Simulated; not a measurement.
# Monolayer CdSe (honeycomb type, a generated structure): what a tunnelling microscope would see

The task: relax monolayer CdSe (honeycomb type, a generated structure) and compute the vacuum tail of its states by energy, as an STM tip samples it.

Method: DFT PBE+D3(BJ), scalar-relativistic, plane waves, PAW.

### 1 The starting structure

It takes space group P3m1 (No. 156, trigonal). Conventional cell: a = 4.480 Å, b = 4.480 Å, c = 20.528 Å, α = 90.00°, β = 90.00°, γ = 120.00°. Around Cd (site symmetry 3m) lie 3 Se at 2.64 Å. Se (site symmetry 3m) has 3 Cd at 2.64 Å as nearest neighbours.

Coordinates:

```xyz
2
Lattice="4.4802 0.0000 0.0000 -2.2401 3.8800 0.0000 0.0000 0.0000 20.5280" Properties=species:S:1:pos:R:3 pbc="T T T"
Cd    0.0000    2.5867   10.5280
Se    2.2401    1.2933   10.0000
```

Free-standing sheet.

### 2 Relaxing the sheet and its cell in the plane

input.yaml reads:

```yaml
crystal:
  lattice:
    - [4.48022857, 0.0, 0.0]
    - [-2.24011428, 3.87999175, 0.0]
    - [0.0, 0.0, 20.5279998272]
  atoms:
    - { symbol: Cd, position: [0.33333333, 0.66666667, 0.5128604791] }
    - { symbol: Se, position: [0.66666667, 0.33333333, 0.4871395209] }
basis:
  ecutwfc: 420.0
  fft_grid_basis: typed
kpoints:
  mp_grid: { grid: [9, 9, 1] }
hamiltonian:
  xc: pbe
  dispersion: d3bj
  pseudopotentials: { kind: paw }
scf:
  occupations: { method: gaussian, width: 0.05 }
output:
  forces: true
  eigenvalues: true
  stress: true
efield:
  axis: 3
  dipole_correction: true
  ramp_width: 0.04
relax:
  adjacent_minimum: "off"
  f_tol: 0.02
  max_steps: 60
  cell: { fix: [c, alpha, beta], stress_tol: 0.05 }
```

The run is started by

```bash
> dft run input.yaml --threads 1 --pin off --max-ram 2211MiB --backend cpu --events-out ev --progress --plain --runs-dir out
```

What it wrote:

```text
Warning: RAYON_NUM_THREADS=1 ignored (pool sized by the plan → 1); use --threads N
Engine: dft, aarch64-unknown-linux-gnu
Pseudopotentials: kind: paw
Pseudopotential: Cd, paw, valence charge 20, recommended cutoff 420 eV (normal), Cd.paw
Pseudopotential: Se, paw, valence charge 16, recommended cutoff 420 eV (normal), Se.paw
Functional definition: PBE
  parameter kappa = 0.804
  parameter beta = 0.06672455060314922
  exchange = pbe_x(kappa = kappa, mu = beta*pi^2/3)
  correlation = pbe_c(beta = beta)
Crystal: 2 atoms, lattice volume = 356.843 Å³
Basis set: ecut = 420 eV, 6975 PW (Γ), exchange–correlation on 60×60×288 points (8 copies of the dense FFT grid, shifted against one another)
Bands: 22, of which v1, the nominal top of the filled ones, is band 18 counted from 1 (17 counted from 0)
Symmetry: 6 space group operations
Space group: P3m1 (ITA 156), of the structure as read, at distance tolerance 7.1e-5 Å
k-points: 12 of 81 (time reversal used)
Non-local potential: Cd, projectors of the file, l = 0: 3, l = 1: 2, l = 2: 2, l = 3: 1
Non-local potential: Se, projectors of the file, l = 0: 2, l = 1: 2, l = 2: 3, l = 3: 1
PAW form: soft (Blöchl's): semilocal exchange-correlation on the pseudo side does not see the compensation charge
PAW one-centre angular grid: Cd, 590 points (default); XC on 64 Gauss nodes
PAW one-centre angular grid: Se, 590 points (default); XC on 64 Gauss nodes
Initial density: superposition of atomic densities (neutral atoms: chi_scale 0, normalization atom), corrected by the library's trained network
Initial wavefunctions: pseudopotential atomic-orbital guess
Functional: x = pbe(κ = 0.804, μ = 0.2195149727645171), c = pbe(β = 0.06672455060314922)
SCF iter   1: F=—  HF=-13724.503293 eV  |F-HF|=—  |Δ(HF+E_count)|=         —  Δρ=1.09e-3  dr2=4.47e-3  ethr=1.77e-3  p=0.113 e·Å  D=5.75e-2 V/Å  ΔV_dip=-1.18 eV  dr2_dipole=7.67e-5  V_vac-E_F(+/−)=4.33/5.51 eV  ⟨swp⟩=7.7  Hψ=1389  notcnv=0
efield: sawtooth ramp at fractional position 0.9800 (placed from the atoms, in the widest stretch of the axis that holds none; the zero of the levels goes with the place), width 0.0400; the density the first Hamiltonian is built on has a dipole p = 0.113 e·Å; the dipole correction subtracts the counter field D = 5.75e-2 V/Å, which shifts the + side's vacuum level by -1.18 eV against the − side's; the planar-averaged density in the ramp window peaks in size at 4.2e-6 e/Å³
preconditioner: auto → Resta (q_TF=auto, 1.861 Å⁻¹)  ε∞=1.6  [insulator: Δε(μ)=1.233 eV  Ē_g=10.869 eV  σ=0.050 eV  W_gap=1.00  n_scr=42 (ndim 8)  ℏωp=8.3 eV  f_vac=0.792  D(μ)=0.00/eV (n_scr^D=0)  ε∞_Penn≈1.6  vacuum switching on, ρ_ref=8.6e-3 e/Å³]
SCF iter   2: F=—  HF=-13724.503183 eV  |F-HF|=—  |Δ(HF+E_count)|=   1.10e-4  Δρ=4.15e-4  dr2=5.40e-4  ethr=1.24e-5  p=0.107 e·Å  D=5.42e-2 V/Å  ΔV_dip=-1.11 eV  dr2_dipole=8.10e-7  V_vac-E_F(+/−)=4.42/5.53 eV  ⟨swp⟩=2.0  Hψ=516  notcnv=0
SCF iter   3: F=—  HF=-13724.503450 eV  |F-HF|=—  |Δ(HF+E_count)|=   2.67e-4  Δρ=1.32e-4  dr2=1.10e-4  ethr=1.50e-6  p=0.107 e·Å  D=5.45e-2 V/Å  ΔV_dip=-1.12 eV  dr2_dipole=1.35e-5  V_vac-E_F(+/−)=4.43/5.55 eV  ⟨swp⟩=2.1  Hψ=420  notcnv=0
SCF iter   4: F=—  HF=-13724.503482 eV  |F-HF|=—  |Δ(HF+E_count)|=   3.18e-5  Δρ=5.16e-5  dr2=1.66e-5  ethr=3.06e-7  p=0.105 e·Å  D=5.32e-2 V/Å  ΔV_dip=-1.09 eV  dr2_dipole=7.66e-7  V_vac-E_F(+/−)=4.45/5.54 eV  ⟨swp⟩=2.0  Hψ=403  notcnv=0
SCF iter   5: F=—  HF=-13724.503585 eV  |F-HF|=—  |Δ(HF+E_count)|=   1.03e-4  Δρ=1.42e-5  dr2=2.04e-6  ethr=4.60e-8  p=0.105 e·Å  D=5.34e-2 V/Å  ΔV_dip=-1.10 eV  dr2_dipole=2.18e-7  V_vac-E_F(+/−)=4.45/5.55 eV  ⟨swp⟩=2.1  Hψ=363  notcnv=0
SCF iter   6: F=—  HF=-13724.503585 eV  |F-HF|=—  |Δ(HF+E_count)|=   2.47e-7  Δρ=6.16e-6  dr2=3.84e-7  ethr=5.66e-9  p=0.105 e·Å  D=5.33e-2 V/Å  ΔV_dip=-1.09 eV  dr2_dipole=4.42e-8  V_vac-E_F(+/−)=4.45/5.55 eV  ⟨swp⟩=2.0  Hψ=310  notcnv=0
SCF iter   7: F=-13724.503585 eV  HF=-13724.503585 eV  |F-HF|=9.80e-9  |Δ(HF+E_count)|=   5.57e-8  Δρ=1.84e-6  dr2=1.71e-8  ethr=2.78e-10  p=0.105 e·Å  D=5.33e-2 V/Å  ΔV_dip=-1.09 eV  dr2_dipole=1.52e-9  V_vac-E_F(+/−)=4.45/5.55 eV  ⟨swp⟩=9.5  Hψ=1164  notcnv=0
SCF 1 converged in 7 iterations: F = -13724.503585 eV  dr2 = 1.71e-8
relax step   1: F+E_penalty+E_count = -13724.50358511 eV  Δ(F+E_penalty+E_count) = +0.000e0 eV  max|allowed force component| = 2.704e-1 eV/Å  Δτ_max = 0.0000 Å  P = -0.470 GPa  Ω = 356.843 Å³  fix = [c, alpha, beta]  reactions: c -0.064 GPa  (7 SCF iters, dr2 threshold 1.00e-7 eV, accepted)
Crystal: 2 atoms, lattice volume = 346.534 Å³
Basis set: ecut = 420 eV, 6831 PW (Γ), exchange–correlation on 60×60×288 points (8 copies of the dense FFT grid, shifted against one another)
Initial density: handed on by an earlier stage of this run
Initial wavefunctions: those handed on with the density
iter 1 solved again at ethr=4.17e-5 eV; its pass at ethr=3.10e-3 eV (dr2=1.50e-2 eV) is discarded
SCF iter   1: F=—  HF=-13724.555983 eV  |F-HF|=—  |Δ(HF+E_count)|=         —  Δρ=1.45e-3  dr2=1.48e-2  ethr=4.17e-5  p=0.102 e·Å  D=5.33e-2 V/Å  ΔV_dip=-1.09 eV  dr2_dipole=1.72e-3  V_vac-E_F(+/−)=4.46/5.55 eV  ⟨swp⟩=1.8  Hψ=1504  notcnv=0
efield: sawtooth ramp at fractional position 0.9800 (handed on by an earlier solve), width 0.0400; the density the first Hamiltonian is built on has a dipole p = 0.102 e·Å; the dipole correction subtracts the counter field D = 5.33e-2 V/Å, which shifts the + side's vacuum level by -1.09 eV against the − side's; the planar-averaged density in the ramp window peaks in size at 4.7e-6 e/Å³
preconditioner: auto → Resta (q_TF=auto, 1.871 Å⁻¹)  ε∞=1.6  [insulator: Δε(μ)=1.278 eV  Ē_g=11.057 eV  σ=0.050 eV  W_gap=1.00  n_scr=42 (ndim 8)  ℏωp=8.5 eV  f_vac=0.794  D(μ)=0.00/eV (n_scr^D=0)  ε∞_Penn≈1.6  vacuum switching on, ρ_ref=8.9e-3 e/Å³]
SCF iter   2: F=—  HF=-13724.552025 eV  |F-HF|=—  |Δ(HF+E_count)|=   3.96e-3  Δρ=7.17e-4  dr2=1.65e-3  ethr=4.12e-5  p=0.074 e·Å  D=3.89e-2 V/Å  ΔV_dip=-0.80 eV  dr2_dipole=1.37e-5  V_vac-E_F(+/−)=4.61/5.41 eV  ⟨swp⟩=2.1  Hψ=411  notcnv=0
SCF iter   3: F=—  HF=-13724.551779 eV  |F-HF|=—  |Δ(HF+E_count)|=   2.46e-4  Δρ=2.94e-4  dr2=3.82e-4  ethr=4.57e-6  p=0.077 e·Å  D=4.01e-2 V/Å  ΔV_dip=-0.82 eV  dr2_dipole=4.50e-5  V_vac-E_F(+/−)=4.60/5.42 eV  ⟨swp⟩=2.0  Hψ=369  notcnv=0
SCF iter   4: F=—  HF=-13724.551779 eV  |F-HF|=—  |Δ(HF+E_count)|=   3.08e-7  Δρ=9.24e-5  dr2=3.60e-5  ethr=1.06e-6  p=0.071 e·Å  D=3.73e-2 V/Å  ΔV_dip=-0.77 eV  dr2_dipole=1.13e-6  V_vac-E_F(+/−)=4.64/5.41 eV  ⟨swp⟩=2.0  Hψ=305  notcnv=0
SCF iter   5: F=—  HF=-13724.551873 eV  |F-HF|=—  |Δ(HF+E_count)|=   9.41e-5  Δρ=3.58e-5  dr2=3.63e-6  ethr=1.00e-7  p=0.072 e·Å  D=3.74e-2 V/Å  ΔV_dip=-0.77 eV  dr2_dipole=9.18e-9  V_vac-E_F(+/−)=4.64/5.41 eV  ⟨swp⟩=2.2  Hψ=381  notcnv=0
SCF iter   6: F=-13724.551875 eV  HF=-13724.551875 eV  |F-HF|=7.69e-8  |Δ(HF+E_count)|=   2.03e-6  Δρ=8.22e-6  dr2=1.82e-7  ethr=5.56e-10  p=0.072 e·Å  D=3.74e-2 V/Å  ΔV_dip=-0.77 eV  dr2_dipole=1.02e-9  V_vac-E_F(+/−)=4.64/5.41 eV  ⟨swp⟩=7.0  Hψ=1365  notcnv=0
SCF 2 converged in 6 iterations: F = -13724.551875 eV  dr2 = 1.82e-7
relax step   2: F+E_penalty+E_count = -13724.55187508 eV  Δ(F+E_penalty+E_count) = -4.829e-2 eV  max|allowed force component| = 1.633e-2 eV/Å  Δτ_max = 0.0843 Å  P = -0.070 GPa  Ω = 346.534 Å³  energy of the carried Pulay correction = +3.528e-4 eV  fix = [c, alpha, beta]  reactions: c -0.003 GPa  (6 SCF iters, dr2 threshold 2.00e-7 eV, accepted)
Crystal: 2 atoms, lattice volume = 344.426 Å³
Basis set: ecut = 420 eV, 6807 PW (Γ), exchange–correlation on 60×60×288 points (8 copies of the dense FFT grid, shifted against one another)
iter 1 solved again at ethr=2.84e-7 eV; its pass at ethr=3.10e-3 eV (dr2=1.02e-4 eV) is discarded
SCF iter   1: F=—  HF=-13724.552636 eV  |F-HF|=—  |Δ(HF+E_count)|=         —  Δρ=1.33e-4  dr2=9.29e-5  ethr=2.84e-7  p=0.071 e·Å  D=3.74e-2 V/Å  ΔV_dip=-0.77 eV  dr2_dipole=1.07e-6  V_vac-E_F(+/−)=4.63/5.39 eV  ⟨swp⟩=3.0  Hψ=1493  notcnv=0
efield: sawtooth ramp at fractional position 0.9800 (handed on by an earlier solve), width 0.0400; the density the first Hamiltonian is built on has a dipole p = 0.071 e·Å; the dipole correction subtracts the counter field D = 3.74e-2 V/Å, which shifts the + side's vacuum level by -0.77 eV against the − side's; the planar-averaged density in the ramp window peaks in size at 4.4e-6 e/Å³
preconditioner: auto → Resta (q_TF=auto, 1.873 Å⁻¹)  ε∞=1.6  [insulator: Δε(μ)=1.281 eV  Ē_g=11.150 eV  σ=0.050 eV  W_gap=1.00  n_scr=42 (ndim 8)  ℏωp=8.5 eV  f_vac=0.793  D(μ)=0.00/eV (n_scr^D=0)  ε∞_Penn≈1.6  vacuum switching on, ρ_ref=9.0e-3 e/Å³]
SCF iter   2: F=—  HF=-13724.552612 eV  |F-HF|=—  |Δ(HF+E_count)|=   2.40e-5  Δρ=4.31e-5  dr2=5.52e-6  ethr=2.58e-7  p=0.070 e·Å  D=3.70e-2 V/Å  ΔV_dip=-0.76 eV  dr2_dipole=1.45e-7  V_vac-E_F(+/−)=4.62/5.38 eV  ⟨swp⟩=2.0  Hψ=370  notcnv=0
SCF iter   3: F=—  HF=-13724.552702 eV  |F-HF|=—  |Δ(HF+E_count)|=   9.05e-5  Δρ=2.04e-5  dr2=1.42e-6  ethr=1.53e-8  p=0.070 e·Å  D=3.69e-2 V/Å  ΔV_dip=-0.76 eV  dr2_dipole=1.54e-10  V_vac-E_F(+/−)=4.63/5.38 eV  ⟨swp⟩=2.0  Hψ=432  notcnv=0
SCF iter   4: F=—  HF=-13724.552703 eV  |F-HF|=—  |Δ(HF+E_count)|=   4.01e-7  Δρ=5.67e-6  dr2=2.26e-7  ethr=3.95e-9  p=0.070 e·Å  D=3.68e-2 V/Å  ΔV_dip=-0.76 eV  dr2_dipole=2.32e-8  V_vac-E_F(+/−)=4.62/5.38 eV  ⟨swp⟩=2.0  Hψ=372  notcnv=0
SCF iter   5: F=—  HF=-13724.552703 eV  |F-HF|=—  |Δ(HF+E_count)|=   3.33e-8  Δρ=1.96e-6  dr2=2.97e-8  ethr=6.29e-10  p=0.070 e·Å  D=3.68e-2 V/Å  ΔV_dip=-0.76 eV  dr2_dipole=2.96e-9  V_vac-E_F(+/−)=4.62/5.38 eV  ⟨swp⟩=2.0  Hψ=360  notcnv=0
SCF iter   6: F=-13724.552703 eV  HF=-13724.552703 eV  |F-HF|=2.96e-9  |Δ(HF+E_count)|=   1.34e-8  Δρ=6.29e-7  dr2=1.51e-9  ethr=7.51e-11  p=0.070 e·Å  D=3.68e-2 V/Å  ΔV_dip=-0.76 eV  dr2_dipole=2.21e-11  V_vac-E_F(+/−)=4.62/5.38 eV  ⟨swp⟩=6.0  Hψ=1004  notcnv=0
SCF 3 converged in 6 iterations: F = -13724.552703 eV  dr2 = 1.51e-9
relax step   3: F+E_penalty+E_count = -13724.55270290 eV  Δ(F+E_penalty+E_count) = -8.278e-4 eV  max|allowed force component| = 2.484e-3 eV/Å  Δτ_max = 0.0035 Å  P = -0.002 GPa  Ω = 344.426 Å³  energy of the carried Pulay correction = +4.271e-4 eV  fix = [c, alpha, beta]  reactions: c -0.000 GPa  (6 SCF iters, dr2 threshold 2.70e-8 eV, accepted)
Initial wavefunctions: pseudopotential atomic-orbital guess (no wavefunctions were taken with the density)
iter 1 solved again at ethr=6.15e-7 eV; its pass at ethr=3.10e-3 eV (dr2=2.21e-4 eV) is discarded
SCF iter   1: F=—  HF=-13724.552159 eV  |F-HF|=—  |Δ(HF+E_count)|=         —  Δρ=2.98e-5  dr2=5.16e-7  ethr=6.15e-7  p=0.070 e·Å  D=3.68e-2 V/Å  ΔV_dip=-0.76 eV  dr2_dipole=1.17e-10  V_vac-E_F(+/−)=4.62/5.38 eV  ⟨swp⟩=3.5  Hψ=2059  notcnv=0
efield: sawtooth ramp at fractional position 0.9800 (handed on by an earlier solve), width 0.0400; the density the first Hamiltonian is built on has a dipole p = 0.070 e·Å; the dipole correction subtracts the counter field D = 3.68e-2 V/Å, which shifts the + side's vacuum level by -0.76 eV against the − side's; the planar-averaged density in the ramp window peaks in size at 4.4e-6 e/Å³
preconditioner: auto → Resta (q_TF=auto, 1.873 Å⁻¹)  ε∞=1.6  [insulator: Δε(μ)=1.277 eV  Ē_g=11.152 eV  σ=0.050 eV  W_gap=1.00  n_scr=42 (ndim 8)  ℏωp=8.5 eV  f_vac=0.794  D(μ)=0.00/eV (n_scr^D=0)  ε∞_Penn≈1.6  vacuum switching on, ρ_ref=9.0e-3 e/Å³]
SCF iter   2: F=—  HF=-13724.552257 eV  |F-HF|=—  |Δ(HF+E_count)|=   9.81e-5  Δρ=1.36e-5  dr2=1.40e-7  ethr=1.43e-9  p=0.070 e·Å  D=3.68e-2 V/Å  ΔV_dip=-0.76 eV  dr2_dipole=9.11e-11  V_vac-E_F(+/−)=4.62/5.38 eV  ⟨swp⟩=2.0  Hψ=476  notcnv=0
SCF iter   3: F=—  HF=-13724.552258 eV  |F-HF|=—  |Δ(HF+E_count)|=   1.17e-7  Δρ=4.29e-6  dr2=1.43e-8  ethr=3.89e-10  p=0.070 e·Å  D=3.68e-2 V/Å  ΔV_dip=-0.76 eV  dr2_dipole=1.02e-10  V_vac-E_F(+/−)=4.62/5.38 eV  ⟨swp⟩=2.0  Hψ=351  notcnv=0
SCF iter   4: F=—  HF=-13724.552258 eV  |F-HF|=—  |Δ(HF+E_count)|=   8.67e-9  Δρ=5.72e-7  dr2=4.14e-10  ethr=3.98e-11  p=0.070 e·Å  D=3.68e-2 V/Å  ΔV_dip=-0.76 eV  dr2_dipole=7.36e-12  V_vac-E_F(+/−)=4.62/5.38 eV  ⟨swp⟩=2.2  Hψ=480  notcnv=0
SCF iter   5: F=—  HF=-13724.552258 eV  |F-HF|=—  |Δ(HF+E_count)|=  4.42e-10  Δρ=1.84e-7  dr2=5.59e-11  ethr=1.15e-12  p=0.070 e·Å  D=3.68e-2 V/Å  ΔV_dip=-0.76 eV  dr2_dipole=2.20e-12  V_vac-E_F(+/−)=4.62/5.38 eV  ⟨swp⟩=2.0  Hψ=432  notcnv=0
SCF iter   6: F=-13724.552258 eV  HF=-13724.552258 eV  |F-HF|=9.09e-12  |Δ(HF+E_count)|=  4.73e-11  Δρ=5.14e-8  dr2=7.36e-12  ethr=1.00e-12  p=0.070 e·Å  D=3.68e-2 V/Å  ΔV_dip=-0.76 eV  dr2_dipole=3.18e-13  V_vac-E_F(+/−)=4.62/5.38 eV  ⟨swp⟩=7.8  Hψ=1347  notcnv=0
SCF 4 converged in 6 iterations: F = -13724.552258 eV  dr2 = 7.36e-12
relax step   4: F+E_penalty+E_count = -13724.55225760 eV  Δ(F+E_penalty+E_count) = +4.453e-4 eV  max|allowed force component| = 2.471e-3 eV/Å  Δτ_max = 0.0000 Å  P = -0.002 GPa  Ω = 344.426 Å³  fix = [c, alpha, beta]  reactions: c -0.000 GPa  stress off target by 2.15e-3 GPa on what of the cell is left free  SCF on the basis re-selected at this cell (its energy is not comparable with the rows above)  (6 SCF iters)
basis re-selected at this cell: Δ(F+E_penalty+E_count) = +4.453e-4 eV, ΔP = +0.000 GPa vs the last step (what re-selecting the basis moved, of the pressure what is left beyond the Pulay correction that the steps carried, after the strain that the cell walked since its last selection, with what the two solves' SCF thresholds leave and, on support functions, any second-order correction that the steps lacked; it is no measure of the basis error at this ecutwfc). This SCF's stress stands 2.15e-3 GPa from its target on what of the cell is left free (relax.cell.stress_tol is 5.00e-2 GPa) and its largest allowed force component is 2.47e-3 eV/Å (relax.f_tol is 2.00e-2 eV/Å): within both
SCF converged after 6 iterations
Free energy (F): -13724.552258 eV
Harris-Foulkes:  -13724.552258 eV  (|F-HF|=9.09e-12)
Internal energy: -13724.552258 eV  (E = F + TS)
E sigma→0 (E₀):  -13724.552258 eV
Fermi energy:    -2.917957 eV
Dipole field:    D = 0.036806 V/Å  (p = 0.070057 e·Å, saw-weighted, corrected)
Work function:   Φ+ = 4.6248 eV   Φ− = 5.3803 eV
Levels:          The Fermi level and band energies are counted from a zero that moves with the ramp; work functions are not
--- Per-component energies (eV) ---
  E_band       = -1274.826278
  E_kinetic    = 622.721357
  E_local      = -25830.120257  (includes V_loc(G=0)·N_el)
  E_nonlocal   = -562.473479
  E_hartree    = 12567.535275
  E_xc         = -280.194567
  E_vxc        = -318.698427  (∫ρ·V_xc dr)
  E_paw        = -5994.653569  (= ΣΔE_a)
  E_vpaw       = -321.302024  (= ΣTr[D̂ρ^β])
  E_aug_tail   = -0.000566  (compensation charges beyond the density's cutoff)
  E_efield     = 0.001289  (sawtooth field / dipole correction)
  E_vefield    = -0.023371  (∫n·V_field dr)
  E_ewald      = 5752.907217
  E_disp       = -0.274959  (pairwise vdW)
  E_smearing   = -0.000000  (= −TS)
  E_closure    = 0.000000  (closes the sum)
  Σ components = -13724.552258   (vs F -13724.552258, Δ=0.00e0)
--- Forces (eV/Å), atoms counted from 1 ---
  atom   1  Cd     0.00000000     0.00000000     0.00247345
  atom   2  Se    -0.00000000     0.00000000    -0.00246882
  max |Σ_I F_I| component: 4.63e-6 eV/Å
--- Stress (GPa, compression-positive) ---
       -0.002146       0.000000       0.000000
        0.000000      -0.002146      -0.000000
        0.000000      -0.000000      -0.000286
  P = ⅓ Tr σ = -0.0015 GPa (-0.015 kbar)
--- Band table (eV; the first three rows and the last of 12) ---
  k-point 0: bands = ["-105.0642", "-66.1862", "-66.1034", "-66.1034", "-49.7837", "-49.7837", "-49.6811", "-49.6811", "-49.6511", "-15.4230", "-11.3526", "-11.3526", "-10.9465", "-10.9465", "-10.8016", "-4.8131", "-3.5573", "-3.5573", "-2.2800", "1.0200", "1.9988", "2.1490"]
  k-point 1: bands = ["-105.0642", "-66.1862", "-66.1035", "-66.1035", "-49.7837", "-49.7837", "-49.6811", "-49.6811", "-49.6510", "-15.3902", "-11.3350", "-11.3286", "-10.9570", "-10.9473", "-10.7875", "-4.8132", "-4.2657", "-3.7238", "-1.5540", "1.1127", "2.0511", "2.2684"]
  k-point 2: bands = ["-105.0642", "-66.1862", "-66.1035", "-66.1035", "-49.7838", "-49.7837", "-49.6812", "-49.6811", "-49.6510", "-15.3065", "-11.2776", "-11.2665", "-10.9812", "-10.9489", "-10.7501", "-5.5977", "-4.3810", "-4.1060", "-0.7190", "1.1980", "2.1469", "2.5126"]
  k-point 11: bands = ["-105.0642", "-66.1862", "-66.1036", "-66.1035", "-49.7838", "-49.7838", "-49.6812", "-49.6812", "-49.6509", "-15.1042", "-11.1175", "-11.1155", "-11.0128", "-10.9721", "-10.5099", "-7.0536", "-5.8215", "-3.6776", "0.3265", "2.1817", "3.0550", "3.6602"]
--- Relaxed structure (3 steps of the walk, 3 accepted, 1 SCFs on fresh bases) ---
  F+E_penalty+E_count = -13724.55225760 eV   max|allowed force component| = 2.471e-3 eV/Å   (the final SCF, on the basis selected at the relaxed cell)
  cell:  # Å, volume = 344.4262 Å³
    - [4.4015889256603495, -2.8360817483674335e-9, 1.3271167169356838e-83]
    - [-2.2007944603740563, 3.8118878280561588, -3.0242798182305637e-83]
    - [6.080728091574981e-83, -1.2489946581311726e-82, 20.5279998272]
  atoms:
    - { symbol: Cd, position: [0.33333333333333337, 0.6666666666666666, 0.5085863465488067] }
    - { symbol: Se, position: [0.6666666666666667, 0.33333333333333337, 0.49141365345119337] }
```

It took 42 s on 1 thread of Arm Neoverse V1, shared host; peak memory 0.48 GiB.

The steps of the relaxation:

| step | E - E(step 1) (eV/cell) | largest force component (eV/Å) |
| --- | --- | --- |
| 1 | 0.0000 | 0.2704 |
| 2 | -0.0483 | 0.0163 |
| 3 | -0.0491 | 0.0025 |
| 4 | -0.0487 | 0.0025 |

Step 1 is the start. Step 4 repeats the geometry before it on a plane-wave basis chosen anew for that cell, so its energy need not be comparable with the rows above.

|  | before | after | change |
| --- | --- | --- | --- |
| a (Å) | 4.480 | 4.402 | -1.8 % |
| b (Å) | 4.480 | 4.402 | -1.8 % |
| γ (°) | 120.00 | 120.00 | +0.0 % |
| thickness between outer atoms (Å) | 0.528 | 0.353 | -33.2 % |

A dipole layer in the vacuum cancels the field that periodic copies would set up if the slab's two faces differ.

This gives gap on the mesh 1.28 eV; dipole along +c 0.070 e·Å per cell.

### 3 The cell for the images

Clean surface before relaxation. Its planes from the bottom up:

```csv
plane,atoms per cell,height over the lowest (Å)
1,Se,0.00
2,Cd,0.35
```

(Continued in part 2 of 2.)
